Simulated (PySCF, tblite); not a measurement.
# CH₃GeNSi: diradical character, part 2 of 4

tblite 0.8.0 and PySCF 2.14.0. Atoms count from 0.

## Step 9: Diradical character: TPSS/def2-SVP, geometry of multiplicity 3

The job: settings as JSON, then the geometry in Å.

```
{"job": {"kind": "bs", "xc": "TPSS", "basis": "def2-SVP", "rks": true, "grid": 2}, "charge": 0, "high_spin_multiplicity": 3}
Ge     0.879333    -1.013096    -0.199836
Si    -1.286293    -0.152699     0.324815
C      2.313441     0.234153    -0.262386
N      3.226841     0.958382    -0.301728
H     -1.729598     0.783282    -0.749227
H     -2.176390    -1.344559     0.391365
H     -1.220568     0.544344     1.642241
```

With the program's defaults for keys left out, this is: TPSS/def2-SVP high-spin, broken-symmetry and restricted single points, gas phase.

Output:

```text
high-spin state, multiplicity 3
final grid: 63280 points
cycle   1  E = -2460.6626678691  dE = -3.495e-02  |g| = 1.915e-01  |ddm| = 5.109e-01
cycle   2  E = -2460.6570661675  dE =  5.602e-03  |g| = 2.412e-01  |ddm| = 2.395e-01
cycle   3  E = -2460.6663460131  dE = -9.280e-03  |g| = 1.113e-01  |ddm| = 1.819e-01
cycle   4  E = -2460.6718932686  dE = -5.547e-03  |g| = 1.997e-02  |ddm| = 8.041e-02
cycle   5  E = -2460.6722084268  dE = -3.152e-04  |g| = 1.026e-02  |ddm| = 4.009e-02
cycle   6  E = -2460.6723596653  dE = -1.512e-04  |g| = 4.493e-03  |ddm| = 2.503e-02
cycle   7  E = -2460.6723813042  dE = -2.164e-05  |g| = 1.287e-03  |ddm| = 1.098e-02
cycle   8  E = -2460.6723828691  dE = -1.565e-06  |g| = 5.257e-04  |ddm| = 3.589e-03
cycle   9  E = -2460.6723831051  dE = -2.360e-07  |g| = 1.575e-04  |ddm| = 1.070e-03
cycle  10  E = -2460.6723831242  dE = -1.915e-08  |g| = 3.487e-05  |ddm| = 2.589e-04
cycle  11  E = -2460.6723831257  dE = -1.435e-09  |g| = 1.193e-05  |ddm| = 8.555e-05
converged SCF energy = -2460.6723831257

broken-symmetry state, M_S = 0, start: spins of the second site flipped
final grid: 63280 points
cycle   1  E = -2460.6843543246  dE = -2.504e-02  |g| = 5.404e-02  |ddm| = 7.995e-01
cycle   2  E = -2460.6845032501  dE = -1.489e-04  |g| = 6.024e-02  |ddm| = 1.832e-01
cycle   3  E = -2460.6855378439  dE = -1.035e-03  |g| = 5.654e-02  |ddm| = 1.161e-01
cycle   4  E = -2460.6870694712  dE = -1.532e-03  |g| = 1.224e-02  |ddm| = 4.627e-02
cycle   5  E = -2460.6871913387  dE = -1.219e-04  |g| = 3.891e-03  |ddm| = 2.466e-02
cycle   6  E = -2460.6872272197  dE = -3.588e-05  |g| = 2.114e-03  |ddm| = 1.966e-02
cycle   7  E = -2460.6872501579  dE = -2.294e-05  |g| = 1.328e-03  |ddm| = 2.078e-02
cycle   8  E = -2460.6872631014  dE = -1.294e-05  |g| = 5.506e-04  |ddm| = 2.173e-02
cycle   9  E = -2460.6872664824  dE = -3.381e-06  |g| = 1.624e-04  |ddm| = 1.425e-02
cycle  10  E = -2460.6872667876  dE = -3.052e-07  |g| = 6.643e-05  |ddm| = 3.969e-03
cycle  11  E = -2460.6872668412  dE = -5.359e-08  |g| = 1.763e-05  |ddm| = 2.606e-03
cycle  12  E = -2460.6872668413  dE = -8.549e-11  |g| = 1.723e-05  |ddm| = 6.686e-05
converged SCF energy = -2460.6872668413

<S^2> high spin = 2.0066, broken symmetry = 0.1745
E(HS) - E(BS) = 3266.60 cm-1
J_noodleman = -3266.60 cm-1
J_unprojected = -1633.30 cm-1
J_yamaguchi = -1783.04 cm-1

restricted closed-shell singlet
final grid: 63280 points
cycle   1  E = -2460.6844031841  dE = -3.210e-03  |g| = 8.137e-02  |ddm| = 4.310e-01
cycle   2  E = -2460.6751598521  dE =  9.243e-03  |g| = 2.036e-01  |ddm| = 3.219e-01
cycle   3  E = -2460.6860345651  dE = -1.087e-02  |g| = 6.009e-02  |ddm| = 1.921e-01
cycle   4  E = -2460.6869500453  dE = -9.155e-04  |g| = 1.213e-02  |ddm| = 6.353e-02
cycle   5  E = -2460.6870020755  dE = -5.203e-05  |g| = 1.736e-03  |ddm| = 1.868e-02
cycle   6  E = -2460.6870030161  dE = -9.406e-07  |g| = 4.640e-04  |ddm| = 2.841e-03
cycle   7  E = -2460.6870030636  dE = -4.744e-08  |g| = 1.291e-04  |ddm| = 5.848e-04
cycle   8  E = -2460.6870030657  dE = -2.167e-09  |g| = 2.507e-05  |ddm| = 1.114e-04
converged SCF energy = -2460.6870030657
```

It took 38 s on 1 thread of Arm Neoverse N1, shared host.

J and the spin gap of this run are not to be taken as properties: the broken-symmetry state has ⟨S²⟩ 0.17 where antiparallel sites give about 1.0, so the electrons meant to stay apart are largely paired.

In short:

```
                   quantity          value
closed shell less high spin  -9.2 kcal/mol
```

## Step 10: Diradical character: LC-wPBE/def2-SVP, geometry of multiplicity 3

The job, as its differences from that of step 9:

```diff
@@ -1,2 +1,2 @@
-{"job": {"kind": "bs", "xc": "TPSS", "basis": "def2-SVP", "rks": true, "grid": 2}, "charge": 0, "high_spin_multiplicity": 3}
+{"job": {"kind": "bs", "xc": "LC-wPBE", "basis": "def2-SVP", "rks": true, "grid": 1}, "charge": 0, "high_spin_multiplicity": 3}
 Ge     0.879333    -1.013096    -0.199836
```

With the program's defaults for keys left out, this is: LC-wPBE/def2-SVP high-spin, broken-symmetry and restricted single points, gas phase.

Output:

```text
high-spin state, multiplicity 3
final grid: 31544 points
cycle   1  E = -2460.1924037033  dE = -2.518e-02  |g| = 1.482e-01  |ddm| = 2.852e-01
cycle   2  E = -2460.1954477640  dE = -3.044e-03  |g| = 1.281e-01  |ddm| = 1.652e-01
cycle   3  E = -2460.1987953846  dE = -3.348e-03  |g| = 1.850e-02  |ddm| = 6.485e-02
cycle   4  E = -2460.1999682793  dE = -1.173e-03  |g| = 1.147e-02  |ddm| = 5.373e-02
cycle   5  E = -2460.2004527328  dE = -4.845e-04  |g| = 9.697e-03  |ddm| = 3.548e-02
cycle   6  E = -2460.2006942245  dE = -2.415e-04  |g| = 3.401e-03  |ddm| = 3.009e-02
cycle   7  E = -2460.2007440829  dE = -4.986e-05  |g| = 1.295e-03  |ddm| = 1.603e-02
cycle   8  E = -2460.2007506691  dE = -6.586e-06  |g| = 5.162e-04  |ddm| = 6.042e-03
cycle   9  E = -2460.2007516907  dE = -1.022e-06  |g| = 2.145e-04  |ddm| = 2.437e-03
cycle  10  E = -2460.2007518699  dE = -1.792e-07  |g| = 1.030e-04  |ddm| = 9.892e-04
cycle  11  E = -2460.2007518889  dE = -1.898e-08  |g| = 3.223e-05  |ddm| = 6.649e-04
cycle  12  E = -2460.2007518922  dE = -3.318e-09  |g| = 1.676e-05  |ddm| = 1.466e-04
converged SCF energy = -2460.2007518922

broken-symmetry state, M_S = 0, start: spins of the second site flipped
final grid: 31544 points
cycle   1  E = -2460.1999207472  dE = -1.530e-02  |g| = 3.766e-02  |ddm| = 2.103e-01
cycle   2  E = -2460.2060700008  dE = -6.149e-03  |g| = 2.440e-02  |ddm| = 1.304e-01
cycle   3  E = -2460.2109865032  dE = -4.917e-03  |g| = 1.426e-02  |ddm| = 1.709e-01
cycle   4  E = -2460.2121719369  dE = -1.185e-03  |g| = 1.101e-02  |ddm| = 7.053e-02
cycle   5  E = -2460.2131287530  dE = -9.568e-04  |g| = 6.972e-03  |ddm| = 9.234e-02
cycle   6  E = -2460.2134112697  dE = -2.825e-04  |g| = 3.499e-03  |ddm| = 5.214e-02
cycle   7  E = -2460.2135041384  dE = -9.287e-05  |g| = 1.769e-03  |ddm| = 3.360e-02
cycle   8  E = -2460.2135370288  dE = -3.289e-05  |g| = 8.297e-04  |ddm| = 2.638e-02
cycle   9  E = -2460.2135412194  dE = -4.191e-06  |g| = 4.095e-04  |ddm| = 8.211e-03
cycle  10  E = -2460.2135418952  dE = -6.757e-07  |g| = 1.836e-04  |ddm| = 2.211e-03
cycle  11  E = -2460.2135420493  dE = -1.542e-07  |g| = 7.165e-05  |ddm| = 8.587e-04
cycle  12  E = -2460.2135420707  dE = -2.139e-08  |g| = 3.779e-05  |ddm| = 3.595e-04
cycle  13  E = -2460.2135420764  dE = -5.705e-09  |g| = 2.572e-05  |ddm| = 2.000e-04
converged SCF energy = -2460.2135420764

<S^2> high spin = 2.0151, broken symmetry = 0.3940
E(HS) - E(BS) = 2807.12 cm-1
J_noodleman = -2807.12 cm-1
J_unprojected = -1403.56 cm-1
J_yamaguchi = -1731.60 cm-1

restricted closed-shell singlet
final grid: 31544 points
cycle   1  E = -2460.2110655444  dE = -5.739e-03  |g| = 3.434e-02  |ddm| = 2.378e-01
cycle   2  E = -2460.2113070965  dE = -2.416e-04  |g| = 3.296e-02  |ddm| = 6.635e-02
cycle   3  E = -2460.2115135192  dE = -2.064e-04  |g| = 9.171e-03  |ddm| = 2.508e-02
cycle   4  E = -2460.2115495732  dE = -3.605e-05  |g| = 4.221e-03  |ddm| = 1.259e-02
cycle   5  E = -2460.2115607738  dE = -1.120e-05  |g| = 1.582e-03  |ddm| = 8.398e-03
cycle   6  E = -2460.2115627242  dE = -1.950e-06  |g| = 4.771e-04  |ddm| = 3.899e-03
cycle   7  E = -2460.2115629627  dE = -2.384e-07  |g| = 1.458e-04  |ddm| = 1.526e-03
cycle   8  E = -2460.2115630204  dE = -5.775e-08  |g| = 4.362e-05  |ddm| = 5.266e-04
cycle   9  E = -2460.2115630240  dE = -3.625e-09  |g| = 1.604e-05  |ddm| = 2.201e-04
converged SCF energy = -2460.2115630240
```

It took 25 s on 1 thread of Arm Neoverse N1, shared host.

J and the spin gap of this run are not to be taken as properties: the broken-symmetry state has ⟨S²⟩ 0.39 where antiparallel sites give about 1.0, so the electrons meant to stay apart are largely paired.

Key values:

```
                   quantity          value
closed shell less high spin  -6.8 kcal/mol
```

## Step 11: Diradical character: TPSS/def2-SVP, X2C in acetonitrile, grid 1, geometry of multiplicity 3

The job, as its differences from that of step 10:

```diff
@@ -1,2 +1,2 @@
-{"job": {"kind": "bs", "xc": "LC-wPBE", "basis": "def2-SVP", "rks": true, "grid": 1}, "charge": 0, "high_spin_multiplicity": 3}
+{"job": {"kind": "bs", "xc": "TPSS", "basis": "def2-SVP", "rks": true, "grid": 1, "x2c": true, "solvent": "acetonitrile"}, "charge": 0, "high_spin_multiplicity": 3}
 Ge     0.879333    -1.013096    -0.199836
```

With the program's defaults for keys left out, this is: TPSS/def2-SVP high-spin, broken-symmetry and restricted single points, scalar X2C, IEF-PCM acetonitrile.

Output:

```text
high-spin state, multiplicity 3
final grid: 31544 points
cycle   1  E = -2478.3340960613  dE = -4.395e-01  |g| = 3.764e-01  |ddm| = 2.034e+00
cycle   2  E = -2477.8776107973  dE =  4.565e-01  |g| = 9.415e-01  |ddm| = 1.242e+00
cycle   3  E = -2478.3754343589  dE = -4.978e-01  |g| = 2.225e-01  |ddm| = 1.055e+00
cycle   4  E = -2478.3957043201  dE = -2.027e-02  |g| = 5.857e-02  |ddm| = 1.697e-01
cycle   5  E = -2478.3971945606  dE = -1.490e-03  |g| = 2.740e-02  |ddm| = 9.768e-02
cycle   6  E = -2478.3976643875  dE = -4.698e-04  |g| = 4.777e-03  |ddm| = 3.438e-02
cycle   7  E = -2478.3976789251  dE = -1.454e-05  |g| = 1.536e-03  |ddm| = 9.205e-03
cycle   8  E = -2478.3976812143  dE = -2.289e-06  |g| = 6.967e-04  |ddm| = 4.081e-03
cycle   9  E = -2478.3976818823  dE = -6.681e-07  |g| = 2.203e-04  |ddm| = 1.577e-03
cycle  10  E = -2478.3976820101  dE = -1.278e-07  |g| = 9.443e-05  |ddm| = 7.765e-04
cycle  11  E = -2478.3976820232  dE = -1.305e-08  |g| = 2.330e-05  |ddm| = 2.629e-04
cycle  12  E = -2478.3976820238  dE = -6.162e-10  |g| = 7.929e-06  |ddm| = 5.291e-05
converged SCF energy = -2478.3976820238

broken-symmetry state, M_S = 0, start: spins of the second site flipped
final grid: 31544 points
cycle   1  E = -2478.4123763166  dE = -2.777e-02  |g| = 5.061e-02  |ddm| = 7.929e-01
cycle   2  E = -2478.4131385417  dE = -7.622e-04  |g| = 5.114e-02  |ddm| = 1.631e-01
cycle   3  E = -2478.4140700845  dE = -9.315e-04  |g| = 4.367e-02  |ddm| = 9.538e-02
cycle   4  E = -2478.4149914420  dE = -9.214e-04  |g| = 1.201e-02  |ddm| = 4.267e-02
cycle   5  E = -2478.4151670434  dE = -1.756e-04  |g| = 4.331e-03  |ddm| = 3.317e-02
cycle   6  E = -2478.4152781976  dE = -1.112e-04  |g| = 2.664e-03  |ddm| = 4.170e-02
cycle   7  E = -2478.4153758946  dE = -9.770e-05  |g| = 1.813e-03  |ddm| = 5.725e-02
cycle   8  E = -2478.4154245390  dE = -4.864e-05  |g| = 9.816e-04  |ddm| = 4.741e-02
cycle   9  E = -2478.4154528497  dE = -2.831e-05  |g| = 5.812e-04  |ddm| = 4.741e-02
cycle  10  E = -2478.4154611402  dE = -8.291e-06  |g| = 3.964e-04  |ddm| = 2.159e-02
cycle  11  E = -2478.4154733707  dE = -1.223e-05  |g| = 2.581e-04  |ddm| = 5.498e-02
cycle  12  E = -2478.4154767561  dE = -3.385e-06  |g| = 1.666e-04  |ddm| = 3.362e-02
cycle  13  E = -2478.4154776135  dE = -8.574e-07  |g| = 1.845e-04  |ddm| = 1.576e-02
cycle  14  E = -2478.4154782241  dE = -6.105e-07  |g| = 1.145e-04  |ddm| = 3.315e-02
cycle  15  E = -2478.4154777001  dE =  5.239e-07  |g| = 9.592e-05  |ddm| = 2.437e-02
cycle  16  E = -2478.4154775510  dE =  1.491e-07  |g| = 6.084e-05  |ddm| = 3.681e-03
cycle  17  E = -2478.4154780236  dE = -4.725e-07  |g| = 6.861e-05  |ddm| = 1.375e-02
cycle  18  E = -2478.4154782206  dE = -1.971e-07  |g| = 5.148e-05  |ddm| = 1.224e-02
cycle  19  E = -2478.4154782435  dE = -2.288e-08  |g| = 1.298e-05  |ddm| = 5.371e-03
cycle  20  E = -2478.4154782435  dE = -3.774e-11  |g| = 3.603e-06  |ddm| = 2.290e-04
converged SCF energy = -2478.4154782435

<S^2> high spin = 2.0061, broken symmetry = 0.0000
E(HS) - E(BS) = 3905.82 cm-1
J_noodleman = -3905.82 cm-1
J_unprojected = -1952.91 cm-1
J_yamaguchi = -1946.98 cm-1

restricted closed-shell singlet
final grid: 31544 points
cycle   1  E = -2478.4134402536  dE = -2.640e-03  |g| = 7.728e-02  |ddm| = 3.541e-01
cycle   2  E = -2478.4064403190  dE =  7.000e-03  |g| = 1.864e-01  |ddm| = 2.702e-01
cycle   3  E = -2478.4149832493  dE = -8.543e-03  |g| = 4.195e-02  |ddm| = 1.592e-01
cycle   4  E = -2478.4154588080  dE = -4.756e-04  |g| = 7.725e-03  |ddm| = 4.805e-02
cycle   5  E = -2478.4154780112  dE = -1.920e-05  |g| = 8.299e-04  |ddm| = 1.026e-02
cycle   6  E = -2478.4154782130  dE = -2.017e-07  |g| = 3.588e-04  |ddm| = 1.905e-03
cycle   7  E = -2478.4154782424  dE = -2.942e-08  |g| = 7.995e-05  |ddm| = 5.377e-04
cycle   8  E = -2478.4154782436  dE = -1.206e-09  |g| = 1.453e-05  |ddm| = 8.686e-05
converged SCF energy = -2478.4154782436
```

Run time: 21 s. Hardware: 1 thread of Arm Neoverse N1, shared host.

The broken-symmetry state collapsed to a closed shell, so its J has no meaning.

In short:

```
                   quantity           value
closed shell less high spin  -11.2 kcal/mol
```

## Step 12: Diradical character: LC-wPBE/x2c-SVPall, X2C in methanol, geometry of multiplicity 3

The job: settings as JSON, then the geometry in Å.

```
{"job": {"kind": "bs", "xc": "LC-wPBE", "basis": "x2c-SVPall", "rks": true, "grid": 1, "x2c": true, "solvent": "methanol"}, "charge": 0, "high_spin_multiplicity": 3}
Ge     0.879333    -1.013096    -0.199836
Si    -1.286293    -0.152699     0.324815
C      2.313441     0.234153    -0.262386
N      3.226841     0.958382    -0.301728
H     -1.729598     0.783282    -0.749227
H     -2.176390    -1.344559     0.391365
H     -1.220568     0.544344     1.642241
```

With the program's defaults for keys left out, this is: LC-wPBE/x2c-SVPall high-spin, broken-symmetry and restricted single points, scalar X2C, IEF-PCM methanol.

Output:

```text
high-spin state, multiplicity 3
final grid: 31544 points
cycle   1  E = -2482.4887586391  dE =  5.324e-02  |g| = 4.519e-01  |ddm| = 1.973e+00
cycle   2  E = -2482.4953576890  dE = -6.599e-03  |g| = 5.137e-01  |ddm| = 7.324e-01
cycle   3  E = -2482.5850958204  dE = -8.974e-02  |g| = 6.185e-02  |ddm| = 3.450e-01
cycle   4  E = -2482.5879074360  dE = -2.812e-03  |g| = 3.954e-02  |ddm| = 9.113e-02
cycle   5  E = -2482.5891383688  dE = -1.231e-03  |g| = 9.859e-03  |ddm| = 5.920e-02
cycle   6  E = -2482.5893591358  dE = -2.208e-04  |g| = 4.184e-03  |ddm| = 3.056e-02
cycle   7  E = -2482.5894061671  dE = -4.703e-05  |g| = 1.814e-03  |ddm| = 1.378e-02
cycle   8  E = -2482.5894179806  dE = -1.181e-05  |g| = 8.643e-04  |ddm| = 7.445e-03
cycle   9  E = -2482.5894208307  dE = -2.850e-06  |g| = 4.028e-04  |ddm| = 4.049e-03
cycle  10  E = -2482.5894214094  dE = -5.787e-07  |g| = 1.862e-04  |ddm| = 2.130e-03
cycle  11  E = -2482.5894215258  dE = -1.164e-07  |g| = 1.183e-04  |ddm| = 7.604e-04
cycle  12  E = -2482.5894215818  dE = -5.595e-08  |g| = 6.211e-05  |ddm| = 4.661e-04
cycle  13  E = -2482.5894216005  dE = -1.870e-08  |g| = 2.578e-05  |ddm| = 2.927e-04
cycle  14  E = -2482.5894216039  dE = -3.443e-09  |g| = 1.299e-05  |ddm| = 1.383e-04
converged SCF energy = -2482.5894216039

broken-symmetry state, M_S = 0, start: spins of the second site flipped
final grid: 31544 points
cycle   1  E = -2482.5888094510  dE = -1.529e-02  |g| = 3.816e-02  |ddm| = 2.038e-01
cycle   2  E = -2482.5954492826  dE = -6.640e-03  |g| = 2.576e-02  |ddm| = 1.312e-01
cycle   3  E = -2482.6013220299  dE = -5.873e-03  |g| = 1.574e-02  |ddm| = 1.825e-01
cycle   4  E = -2482.6029049522  dE = -1.583e-03  |g| = 1.215e-02  |ddm| = 8.038e-02
cycle   5  E = -2482.6044755308  dE = -1.571e-03  |g| = 6.619e-03  |ddm| = 1.315e-01
cycle   6  E = -2482.6048346872  dE = -3.592e-04  |g| = 4.470e-03  |ddm| = 5.748e-02
cycle   7  E = -2482.6050211842  dE = -1.865e-04  |g| = 2.460e-03  |ddm| = 4.942e-02
cycle   8  E = -2482.6051155190  dE = -9.433e-05  |g| = 1.240e-03  |ddm| = 5.073e-02
cycle   9  E = -2482.6051331719  dE = -1.765e-05  |g| = 5.707e-04  |ddm| = 2.481e-02
cycle  10  E = -2482.6051355804  dE = -2.408e-06  |g| = 2.259e-04  |ddm| = 9.030e-03
cycle  11  E = -2482.6051360086  dE = -4.282e-07  |g| = 8.096e-05  |ddm| = 2.877e-03
cycle  12  E = -2482.6051360299  dE = -2.129e-08  |g| = 3.752e-05  |ddm| = 3.703e-04
cycle  13  E = -2482.6051360492  dE = -1.927e-08  |g| = 2.086e-05  |ddm| = 2.619e-04
cycle  14  E = -2482.6051360508  dE = -1.593e-09  |g| = 1.157e-05  |ddm| = 1.071e-04
converged SCF energy = -2482.6051360508

<S^2> high spin = 2.0146, broken symmetry = 0.2304
E(HS) - E(BS) = 3448.92 cm-1
J_noodleman = -3448.92 cm-1
J_unprojected = -1724.46 cm-1
J_yamaguchi = -1933.08 cm-1

restricted closed-shell singlet
final grid: 31544 points
cycle   1  E = -2482.6041995018  dE = -4.482e-03  |g| = 3.204e-02  |ddm| = 2.253e-01
cycle   2  E = -2482.6043988919  dE = -1.994e-04  |g| = 3.009e-02  |ddm| = 6.720e-02
cycle   3  E = -2482.6045619814  dE = -1.631e-04  |g| = 6.957e-03  |ddm| = 2.164e-02
cycle   4  E = -2482.6045874519  dE = -2.547e-05  |g| = 3.645e-03  |ddm| = 1.289e-02
cycle   5  E = -2482.6045953115  dE = -7.860e-06  |g| = 1.313e-03  |ddm| = 7.934e-03
cycle   6  E = -2482.6045967561  dE = -1.445e-06  |g| = 4.241e-04  |ddm| = 3.413e-03
cycle   7  E = -2482.6045969483  dE = -1.922e-07  |g| = 1.008e-04  |ddm| = 1.577e-03
cycle   8  E = -2482.6045969616  dE = -1.337e-08  |g| = 3.353e-05  |ddm| = 3.642e-04
cycle   9  E = -2482.6045969636  dE = -1.965e-09  |g| = 1.315e-05  |ddm| = 1.485e-04
converged SCF energy = -2482.6045969636
```

Wall time 18 s (1 thread of Arm Neoverse N1, shared host).

J and the spin gap of this run are not to be taken as properties: the broken-symmetry state has ⟨S²⟩ 0.23 where antiparallel sites give about 1.0, so the electrons meant to stay apart are largely paired.

From this job:

```
                   quantity          value
closed shell less high spin  -9.5 kcal/mol
```

## Step 13: Diradical character: B3LPY/def2-SVP, geometry of multiplicity 3

The job: settings as JSON, then the geometry in Å.

```
{"job": {"kind": "bs", "xc": "B3LPY", "basis": "def2-SVP", "rks": true, "grid": 1}, "charge": 0, "high_spin_multiplicity": 3}
Ge     0.879333    -1.013096    -0.199836
Si    -1.286293    -0.152699     0.324815
C      2.313441     0.234153    -0.262386
N      3.226841     0.958382    -0.301728
H     -1.729598     0.783282    -0.749227
H     -2.176390    -1.344559     0.391365
H     -1.220568     0.544344     1.642241
```

Method: B3LPY/def2-SVP high-spin, broken-symmetry and restricted single points, gas phase.

Output:

```text
KeyError: "LibXCFunctional: name 'B3LPY' not found."
```

Run time: 0.1 s. Hardware: 1 thread of Arm Neoverse N1, shared host.

Why it failed: No functional is called B3LPY: the name is misspelt. The remedy is to type the name correctly.

## Step 14: Diradical character: CASSCF and SC-NEVPT2/def2-SVP (2,2), geometry of multiplicity 1

The job: settings as JSON, then the geometry in Å.

```
{"job": {"kind": "cas", "basis": "def2-SVP", "active": "magnetic"}, "charge": 0, "high_spin_multiplicity": 3}
Ge     0.969458    -1.459017    -0.227105
Si    -1.085625    -0.191559     0.286638
C      1.967610     0.232718    -0.190628
N      2.649763     1.177785    -0.192453
H     -1.319731     0.801054    -0.809668
H     -2.278364    -1.086675     0.397086
H     -0.896346     0.535502     1.581374
```

Method: CASSCF and SC-NEVPT2/def2-SVP spin states, gas phase.

Output:

```text
start orbitals: natural orbitals of the high-spin HF determinant (converged)
active space: 2 electrons in 2 orbitals, 30 closed; orbitals optimised for multiplicities 3 1
macro   0  E = -2457.8759857586  dE =  0.000e+00  |g| = 1.183e-01
macro   1  E = -2457.8791456639  dE = -3.160e-03  |g| = 3.516e-02
macro   2  E = -2457.8798105322  dE = -6.649e-04  |g| = 2.263e-02
macro   3  E = -2457.8799735414  dE = -1.630e-04  |g| = 1.572e-02
macro   4  E = -2457.8800660675  dE = -9.253e-05  |g| = 8.684e-03
macro   5  E = -2457.8800902129  dE = -2.415e-05  |g| = 6.015e-03
macro   6  E = -2457.8800960668  dE = -5.854e-06  |g| = 3.270e-03
macro   7  E = -2457.8800968298  dE = -7.630e-07  |g| = 1.018e-03
macro   8  E = -2457.8800969031  dE = -7.323e-08  |g| = 2.382e-04
CASSCF converged, mean energy = -2457.8800969031
2S+1 = 3  root 0  E(CAS) = -2457.86225791  E(NEVPT2) = -2458.43470224  occupations 1.000 1.000
2S+1 = 1  root 0  E(CAS) = -2457.89793590  E(NEVPT2) = -2458.47565265  occupations 1.937 0.063
2S+1 = 1  root 1  E(CAS) = -2457.78489716  E(NEVPT2) = -2458.39635963  occupations 1.000 1.000
2S+1 = 1  root 2  E(CAS) = -2457.67700734  E(NEVPT2) = -2458.28509848  occupations 1.937 0.063
D(spin-spin) = 0.1478 cm-1, E/D = 0.300
D(spin-orbit) = -6.8921 cm-1, D(total) = -6.7447 cm-1, E/D = 0.007
```

Run time: 7 s. Hardware: 1 thread of Arm Neoverse N1, shared host.

From this job:

```
                   quantity           value
low less high spin (NEVPT2)  -25.7 kcal/mol
         diradical index y0            0.06
               zero-field D     -6.745 cm⁻¹
```

(Part 2 of 4 ends here.)
